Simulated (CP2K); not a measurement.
# PM3 run of CH6OSSi (SMILES [SiH3]OCS), part 2 of 2

CP2K 2026.2. The steps go on from the part before.

## 3. The doublet anion at the same level

File molecule.xyz:

```xyz
10

Si    -0.006140     1.545100    -0.273430
O      0.705060     0.073560    -0.274550
C      0.430610    -1.021340     0.492950
S     -1.228450    -1.732960     0.181300
H      0.839860     2.159330    -1.281090
H      0.091040     2.143020     1.059590
H     -1.415080     1.451560    -0.652780
H      0.428530    -0.788790     1.562920
H      1.169830    -1.798860     0.283170
H     -1.015250    -2.030630    -1.098080
```

File run.py:

```python
import numpy as np
from ase.io import read
from ase.calculators.cp2k import CP2K

atoms = read("molecule.xyz")
atoms.set_cell([14.6, 16.2, 14.8])
atoms.center()
cp2k_input = """
&FORCE_EVAL
    METHOD QS
    &DFT
        CHARGE -1
        MULTIPLICITY 2
        UNRESTRICTED_KOHN_SHAM T
        &QS
            METHOD PM3
            EPS_DEFAULT 1.0E-10
            &SE
                &COULOMB
                    CUTOFF [angstrom] 50
                    RC_RANGE [angstrom] 0
                &END COULOMB
                &EXCHANGE
                    CUTOFF [angstrom] 50
                    RC_RANGE [angstrom] 0
                &END EXCHANGE
            &END SE
        &END QS
        &POISSON
            PERIODIC NONE
            POISSON_SOLVER ANALYTIC
        &END POISSON
        &SCF
            SCF_GUESS ATOMIC
            EPS_SCF 1.0E-07
            MAX_SCF 150
            ADDED_MOS 2
            &DIAGONALIZATION
                ALGORITHM STANDARD
            &END DIAGONALIZATION
            &MIXING
                METHOD DIRECT_P_MIXING
                ALPHA 0.4
            &END MIXING
        &END SCF
        &PRINT
            &MOMENTS
                PERIODIC F
                REFERENCE COM
                MAX_MOMENT 1
            &END MOMENTS
            &MO ON
                ENERGIES T
                OCCUPATION_NUMBERS T
                NDIGITS 6
                &EACH
                    QS_SCF 0
                &END EACH
                ADD_LAST NUMERIC
            &END MO
            &HIRSHFELD OFF
            &END HIRSHFELD
        &END PRINT
    &END DFT
    &SUBSYS
    &END SUBSYS
&END FORCE_EVAL
"""
cp2k = CP2K(command="cp2k.psmp -s", label="qs", inp=cp2k_input, basis_set=None, basis_set_file=None, potential_file=None, pseudo_potential=None, xc=None, cutoff=None, max_scf=None, charge=None, uks=False,
            force_eval_method=None, print_level="LOW", poisson_solver=None, stress_tensor=False)
atoms.calc = cp2k
e = atoms.get_potential_energy()
f = atoms.get_forces()
print(f"energy = {e:.6f} eV")
print("forces (eV/angstrom):")
for s, v in zip(atoms.get_chemical_symbols(), f):
    print(f"{s:2s} {v[0]:10.5f} {v[1]:10.5f} {v[2]:10.5f}")
```

On the command line:

```bash
$ OMP_NUM_THREADS=1 python run.py
```

The log of the run:

```text
energy = -763.063237 eV
forces (eV/angstrom):
Si   -1.19465    2.02920    0.37416
O     2.35224   -3.80440   -0.06683
C    -0.26226    1.32561   -0.09326
S    -0.65618   -0.93066   -0.30731
H     0.73192    0.80626   -1.01957
H     0.08630    0.54154    1.14416
H    -1.15221   -0.04905   -0.36899
H     0.05490    0.08251    0.35579
H     0.40745   -0.02584   -0.13070
H    -0.36751    0.02483    0.11255
```

qs.out:

```text
CP2K| version string:                                       CP2K version 2026.2
 CP2K| Input file name                                                    qs.inp

 GLOBAL| Basis set file name                                           BASIS_SET
 GLOBAL| Potential file name                                           POTENTIAL
 GLOBAL| Coordinate file name                                      __STD_INPUT__
 GLOBAL| Method name                                                        CP2K
 GLOBAL| Project name                                                         qs
 GLOBAL| Run type                                                   ENERGY_FORCE
 GLOBAL| FFT library                                                       FFTW3
 GLOBAL| Diagonalization library                                       ScaLAPACK
 GLOBAL| Global print level                                                  LOW
 GLOBAL| Total number of message passing processes                             1
 GLOBAL| Number of threads for this process                                    1
 GLOBAL| CPU model name                                                  UNKNOWN

 GENERATE|  Preliminary Number of Bonds generated:                             0
 GENERATE|  Achieved consistency in connectivity generation.

 *** WARNING in qs_kind_types.F:2264 :: Information provided in the input ***
 *** file regarding BASIS for KIND <Si> will be ignored!                  ***

 *** WARNING in qs_kind_types.F:2264 :: Information provided in the input ***
 *** file regarding BASIS for KIND <O> will be ignored!                   ***

 *** WARNING in qs_kind_types.F:2264 :: Information provided in the input ***
 *** file regarding BASIS for KIND <C> will be ignored!                   ***

 *** WARNING in qs_kind_types.F:2264 :: Information provided in the input ***
 *** file regarding BASIS for KIND <S> will be ignored!                   ***

 *** WARNING in qs_kind_types.F:2264 :: Information provided in the input ***
 *** file regarding BASIS for KIND <H> will be ignored!                   ***

                                   2008 - 2015

 SEMIEMPIRICAL|                             Coulomb Integral cutoff/taper values
 SEMIEMPIRICAL| Cutoff [a.u.]                                             94.486
 SEMIEMPIRICAL| Taper  [a.u.]                                             94.486
 SEMIEMPIRICAL| Range  [a.u.]                                              0.000

 SEMIEMPIRICAL|                            Exchange Integral cutoff/taper values
 SEMIEMPIRICAL| Cutoff [a.u.]                                             94.486
 SEMIEMPIRICAL| Taper  [a.u.]                                             94.486
 SEMIEMPIRICAL| Range  [a.u.]                                              0.000

 TOTAL NUMBERS AND MAXIMUM NUMBERS

  Total number of            - Atomic kinds:                                   5
                             - Atoms:                                         10
                             - Shell sets:                                    14
                             - Shells:                                        14
                             - Primitive Cartesian functions:                 84
                             - Cartesian basis functions:                     22
                             - Spherical basis functions:                     22

  Maximum angular momentum of the orbital basis functions:                     1

 SCF PARAMETERS         Density guess:                                    ATOMIC
                        --------------------------------------------------------
                        max_scf:                                             150
                        max_scf_history:                                       0
                        max_diis:                                              4
                        --------------------------------------------------------
                        eps_scf:                                        1.00E-07
                        eps_scf_history:                                0.00E+00
                        eps_diis:                                       1.00E-01
                        eps_eigval:                                     1.00E-05
                        --------------------------------------------------------
                        level_shift [a.u.]:                             0.000000
                        added MOs                                         2    2
                        --------------------------------------------------------
                        Mixing method:                           DIRECT_P_MIXING
                        --------------------------------------------------------
                        No outer SCF

 Extrapolation method: initial_guess

 Spin 1

 Number of electrons:                                                         14
 Number of occupied orbitals:                                                 14
 Number of molecular orbitals:                                                16

 Spin 2

 Number of electrons:                                                         13
 Number of occupied orbitals:                                                 13
 Number of molecular orbitals:                                                15

 Number of orbital functions:                                                 22
 Number of independent orbital functions:                                     22

 SCF WAVEFUNCTION OPTIMIZATION

  Step     Update method      Time    Convergence         Total energy    Change
  ------------------------------------------------------------------------------
     1 P_Mix/Diag. 0.40E+00    0.0     0.45417429       -22.8848563264 -2.29E+01
     2 P_Mix/Diag. 0.40E+00    0.0     0.27975749       -24.5847669745 -1.70E+00
     3 P_Mix/Diag. 0.40E+00    0.0     0.17024361       -25.8280739342 -1.24E+00
     4 P_Mix/Diag. 0.40E+00    0.0     0.10317670       -26.6592510064 -8.31E-01
     5 P_Mix/Diag. 0.40E+00    0.0     0.06240047       -27.1904756737 -5.31E-01
     6 DIIS/Diag.  0.33E-02    0.0     0.06414741       -27.5218082052 -3.31E-01
     7 DIIS/Diag.  0.23E-02    0.0     0.01459164       -28.0417415373 -5.20E-01
     8 DIIS/Diag.  0.43E-02    0.0     0.00634614       -28.0411881451  5.53E-04
     9 DIIS/Diag.  0.33E-02    0.0     0.03552926       -28.0415228861 -3.35E-04
    10 DIIS/Diag.  0.19E-02    0.0     0.00957625       -28.0418761692 -3.53E-04
    11 DIIS/Diag.  0.26E-03    0.0     0.00110805       -28.0420442826 -1.68E-04
    12 DIIS/Diag.  0.21E-03    0.0     0.00229268       -28.0420490086 -4.73E-06
    13 DIIS/Diag.  0.17E-03    0.0     0.00181806       -28.0420535283 -4.52E-06
    14 DIIS/Diag.  0.14E-03    0.0     0.00303924       -28.0420554519 -1.92E-06
    15 DIIS/Diag.  0.78E-04    0.0     0.00277509       -28.0420577944 -2.34E-06
    16 DIIS/Diag.  0.29E-04    0.0     0.00148027       -28.0420589472 -1.15E-06
    17 DIIS/Diag.  0.10E-04    0.0     0.00025554       -28.0420591887 -2.41E-07
    18 DIIS/Diag.  0.48E-05    0.0     0.00005743       -28.0420592019 -1.32E-08
    19 DIIS/Diag.  0.43E-05    0.0     0.00004563       -28.0420592053 -3.49E-09
    20 DIIS/Diag.  0.29E-05    0.0     0.00003674       -28.0420592076 -2.30E-09
    21 DIIS/Diag.  0.27E-05    0.0     0.00002690       -28.0420592086 -9.92E-10
    22 DIIS/Diag.  0.25E-05    0.0     0.00001365       -28.0420592093 -6.56E-10
    23 DIIS/Diag.  0.22E-05    0.0     0.00002141       -28.0420592097 -3.69E-10
    24 DIIS/Diag.  0.17E-05    0.0     0.00004214       -28.0420592100 -3.61E-10
    25 DIIS/Diag.  0.94E-06    0.0     0.00001993       -28.0420592105 -4.26E-10
    26 DIIS/Diag.  0.66E-06    0.0     0.00001531       -28.0420592106 -1.14E-10
    27 DIIS/Diag.  0.46E-06    0.0     0.00000799       -28.0420592106 -5.33E-11
    28 DIIS/Diag.  0.32E-06    0.0     0.00000458       -28.0420592106 -1.71E-11
    29 DIIS/Diag.  0.26E-06    0.0     0.00000235       -28.0420592106 -8.04E-12
    30 DIIS/Diag.  0.21E-06    0.0     0.00000525       -28.0420592106 -2.66E-12
    31 DIIS/Diag.  0.27E-06    0.0     0.00000222       -28.0420592106  1.69E-12
    32 DIIS/Diag.  0.24E-06    0.0     0.00000089       -28.0420592106 -3.32E-12
    33 DIIS/Diag.  0.22E-06    0.0     0.00000028       -28.0420592106 -2.12E-12
    34 DIIS/Diag.  0.21E-06    0.0     0.00000049       -28.0420592107 -1.19E-12
    35 DIIS/Diag.  0.21E-06    0.0     0.00000061       -28.0420592107 -7.60E-13
    36 DIIS/Diag.  0.19E-06    0.0     0.00000031       -28.0420592107 -1.29E-12
    37 DIIS/Diag.  0.19E-06    0.0     0.00000026       -28.0420592107 -1.05E-12
    38 DIIS/Diag.  0.18E-06    0.0     0.00000026       -28.0420592107 -8.24E-13
    39 DIIS/Diag.  0.17E-06    0.0     0.00000027       -28.0420592107 -7.39E-13
    40 DIIS/Diag.  0.16E-06    0.0     0.00000024       -28.0420592107 -7.74E-13
    41 DIIS/Diag.  0.16E-06    0.0     0.00000023       -28.0420592107 -6.47E-13
    42 DIIS/Diag.  0.15E-06    0.0     0.00000022       -28.0420592107 -5.83E-13
    43 DIIS/Diag.  0.14E-06    0.0     0.00000022       -28.0420592107 -5.40E-13
    44 DIIS/Diag.  0.14E-06    0.0     0.00000021       -28.0420592107 -4.83E-13
    45 DIIS/Diag.  0.13E-06    0.0     0.00000020       -28.0420592107 -4.62E-13
    46 DIIS/Diag.  0.13E-06    0.0     0.00000019       -28.0420592107 -4.19E-13
    47 DIIS/Diag.  0.12E-06    0.0     0.00000018       -28.0420592107 -3.69E-13
    48 DIIS/Diag.  0.12E-06    0.0     0.00000018       -28.0420592107 -3.69E-13
    49 DIIS/Diag.  0.11E-06    0.0     0.00000017       -28.0420592107 -3.13E-13
    50 DIIS/Diag.  0.11E-06    0.0     0.00000016       -28.0420592107 -2.63E-13
    51 DIIS/Diag.  0.10E-06    0.0     0.00000015       -28.0420592107 -2.77E-13
    52 DIIS/Diag.  0.99E-07    0.0     0.00000015       -28.0420592107 -2.20E-13
    53 DIIS/Diag.  0.95E-07    0.0     0.00000014       -28.0420592107 -2.49E-13
    54 DIIS/Diag.  0.91E-07    0.0     0.00000014       -28.0420592107 -1.85E-13
    55 DIIS/Diag.  0.88E-07    0.0     0.00000013       -28.0420592107 -2.42E-13
    56 DIIS/Diag.  0.84E-07    0.0     0.00000013       -28.0420592107 -1.07E-13
    57 DIIS/Diag.  0.81E-07    0.0     0.00000012       -28.0420592107 -2.34E-13
    58 DIIS/Diag.  0.78E-07    0.0     0.00000012       -28.0420592107 -9.24E-14
    59 DIIS/Diag.  0.75E-07    0.0     0.00000011       -28.0420592107 -1.78E-13
    60 DIIS/Diag.  0.72E-07    0.0     0.00000011       -28.0420592107 -8.53E-14
    61 DIIS/Diag.  0.69E-07    0.0     0.00000010       -28.0420592107 -1.28E-13
    62 DIIS/Diag.  0.66E-07    0.0     0.00000010       -28.0420592107 -1.28E-13

  *** SCF run converged in    62 steps ***

  Core-core repulsion energy [eV]:                           1542.98397148555523
  Core Hamiltonian energy [eV]:                             -1194.52255143591219
  Two-electron integral energy [eV]:                        -2223.04931471852797
  Electronic energy [eV]:                                   -2306.04720879517618

  Total energy [eV]:                                         -763.06323730962083

  Atomic reference energy [eV]:                               761.38296612601118
  Heat of formation [kcal/mol]:                               -38.74797707018701

 MO| ALPHA EIGENVALUES AND OCCUPATION NUMBERS
 MO|
 MO|  Index      Eigenvalue [a.u.]        Eigenvalue [eV]             Occupation
 MO|      1              -1.231975             -33.523755               1.000000
 MO|      2              -0.919752             -25.027716               1.000000
 MO|      3              -0.701484             -19.088349               1.000000
[... 12 lines of this table left out ...]
 MO|     16               0.183370               4.989765               0.000000
 MO| Sum:                                                              14.000000
 MO| E(Fermi):           -0.000764 a.u.         -0.020783 eV
 MO| Band gap:            0.167053 a.u.          4.545752 eV

 MO| BETA EIGENVALUES AND OCCUPATION NUMBERS
 MO|
 MO|  Index      Eigenvalue [a.u.]        Eigenvalue [eV]             Occupation
 MO|      1              -1.232064             -33.526156               1.000000
 MO|      2              -0.920022             -25.035069               1.000000
 MO|      3              -0.701776             -19.096293               1.000000
[... 11 lines of this table left out ...]
 MO|     15               0.183603               4.996097               0.000000
 MO| Sum:                                                              13.000000
 MO| E(Fermi):           -0.160647 a.u.         -4.371417 eV
 MO| Band gap:            0.326802 a.u.          8.892731 eV

 SE_DIPOLE| Dipole type                                             non-periodic
 SE_DIPOLE| Moment [a.u.]          -0.18468433       2.80894237      -0.35291829
 SE_DIPOLE| Moment [Debye]         -0.46942070       7.13961868      -0.89702874
 SE_DIPOLE| Derivative [a.u.]       0.00000000       0.00000000       0.00000000

 ENERGY| Total FORCE_EVAL ( QS ) energy [hartree]            -28.042059210662700

 -------------------------------------------------------------------------------
 -                                                                             -
 -                                T I M I N G                                  -
 -                                                                             -
 -------------------------------------------------------------------------------
 SUBROUTINE                       CALLS  ASD         SELF TIME        TOTAL TIME
                                MAXIMUM       AVERAGE  MAXIMUM  AVERAGE  MAXIMUM
 CP2K                                 1  1.0    0.042    0.042    0.219    0.219
 qs_forces                            1  2.0    0.000    0.000    0.166    0.166
 qs_energies                          1  3.0    0.000    0.000    0.163    0.163
 scf_env_do_scf                       1  4.0    0.000    0.000    0.161    0.161
 scf_env_do_scf_inner_loop           62  5.0    0.003    0.003    0.161    0.161
 qs_scf_new_mos                      62  6.0    0.001    0.001    0.117    0.117
 calculate_dm_sparse                124  7.0    0.001    0.001    0.074    0.074
 cp_dbcsr_plus_fm_fm_t              124  8.0    0.001    0.001    0.073    0.073
 dbcsr_multiply_generic             124  9.0    0.003    0.003    0.056    0.056
 qs_ks_update_qs_env                 62  6.0    0.000    0.000    0.034    0.034
 rebuild_ks_matrix                   63  7.0    0.000    0.000    0.033    0.033
 build_se_fock_matrix                63  8.0    0.001    0.001    0.033    0.033
 make_m2s                           248 10.0    0.002    0.002    0.028    0.028
 build_fock_matrix_coulomb           63  9.0    0.006    0.006    0.026    0.026
 dbcsr_finalize                    2159 11.2    0.005    0.005    0.018    0.018
 -------------------------------------------------------------------------------

 -------------------------------------------------------------------------------
```

Wall time 1.1 s (1 thread of Arm Neoverse V1, shared host).

## 4. Results

This closing draws on all 2 parts.

At PM3:

```
                                         quantity           value
                    singlet CH6OSSi: total energy    -28.05397 Eh
                   singlet CH6OSSi: dipole moment          1.58 D
               singlet CH6OSSi: heat of formation  -46.2 kcal/mol
                      doublet anion: total energy    -28.04206 Eh
doublet anion: HOMO energy (highest over α and β)        -0.02 eV
 doublet anion: LUMO energy (lowest over α and β)         4.52 eV
                 doublet anion: heat of formation  -38.7 kcal/mol
vertical electron affinity (to the doublet anion)       -0.324 eV
```

In words: The anion lies 0.32 eV (31.3 kJ/mol) above the neutral: the electron isn't bound at this level.
